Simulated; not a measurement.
**CrB: element swaps in one structure**

An exercise on one series of results from a longer session: the logs are not shown, and one member is left open.

Computed with an electronic-structure code (DFT PBE, scalar-relativistic, plane waves, PAW, unless a step's input says otherwise).

1 further run of the same task is left out (set aside as unsound or not needed).

**The system as given**

The structure is orthorhombic, space group Cmcm (No. 63). The conventional cell has a = 2.925 Å, b = 7.837 Å, c = 2.914 Å, α = 90.00°, β = 90.00°, γ = 90.00°. Cr (site symmetry m2m) is surrounded by 7 B at 2.16 to 2.27 Å. B (site symmetry m2m) has 2 B at 1.77 Å and 7 Cr at 2.16 to 2.27 Å as nearest neighbours.

As a file:

```cif
data_structure
_symmetry_space_group_name_H-M 'P 1'
_symmetry_Int_Tables_number 1
_cell_length_a 4.1825
_cell_length_b 4.1825
_cell_length_c 2.9141
_cell_angle_alpha 90.000
_cell_angle_beta 90.000
_cell_angle_gamma 139.072
_cell_volume 33.40
loop_
_atom_site_label
_atom_site_type_symbol
_atom_site_fract_x
_atom_site_fract_y
_atom_site_fract_z
_atom_site_occupancy
Cr1 Cr 0.85472 0.14528 0.75000 1
Cr2 Cr 0.14528 0.85472 0.25000 1
B1 B 0.56458 0.43542 0.75000 1
B2 B 0.43542 0.56458 0.25000 1
```

It is the result of an earlier relaxation at this level (volume 8.35 Å³/atom; gap on the mesh: none (metal)).

The first run:

File input.yaml:

```yaml
crystal:
  lattice:
    - [1.5135058915, -4.0557915418, 0.0]
    - [1.5135058915, 4.0557915418, 0.0]
    - [0.0, 0.0, 3.0161597033]
  atoms:
    - { symbol: Mn, position: [0.8547215472, 0.1452784528, 0.75], spin: 4.0 }
    - { symbol: Mn, position: [0.1452784528, 0.8547215472, 0.25], spin: 4.0 }
    - { symbol: Be, position: [0.5645794582, 0.4354205418, 0.75] }
    - { symbol: Be, position: [0.4354205418, 0.5645794582, 0.25] }
basis:
  ecutwfc: 420
kpoints:
  mp_grid: { grid: [6, 6, 6] }
hamiltonian:
  xc: pbe
scf:
  occupations: { method: gaussian, width: 0.1 }
  lower_state_search: "off"
output:
  forces: true
  stress: true
  eigenvalues: true
  populations: true
magnetization:
  spin_polarized: true
```

On the command line:

```console
dft run input.yaml --threads 1 --pin off --max-ram 2560MiB --backend cpu --events-out ev --progress --plain --runs-dir out
```

Steps of the session up to this table: A first look at the start (MnBe); A loose first relaxation (MnBe); Full relaxation (MnBe).

One of the session's tables, all rows but one given; the rest of the session is left out.

Lengths are those of the vectors of the cell that was run:

```
           swap  volume (Å³/atom)  a (Å)  b (Å)  c (Å)  ΔH_f (eV/atom)
           none              8.35  4.183  4.183  2.914          -0.526
        Cr → Re                 ?      ?      ?      ?               ?
         B → Be              9.67  4.530  4.530  3.139           0.022
B → Be, Cr → Mn              9.43  4.496  4.496  3.545          -0.041
```

Estimate the missing values for Cr → Re.

The run gave: volume (Å³/atom): 10.21; a (Å): 4.854; b (Å): 4.854; c (Å): 2.970; ΔH_f (eV/atom): -0.079. In the column «volume (Å³/atom)» it is the highest.

Lengths are those of the computed cell. ΔH_f is taken against the elements in their standard states, computed with the same functional; temperature and zero-point motion are left out. Rows of earlier swaps come from the sessions before.

Time and hardware: 7 timed runs behind this (inputs of 4 atoms) took 11 s to 6.5 min of wall time each (median 2.1 min), on one thread of Arm Neoverse V1 or Intel Xeon Platinum 8259CL (Skylake/Cascade Lake). Among them: PBE single point, 11 s; PBE cell relaxation (5 runs), 99 s to 6.5 min each. Each time covers all that its run computed. The hosts were shared, so the times are rough. The program was a development build.
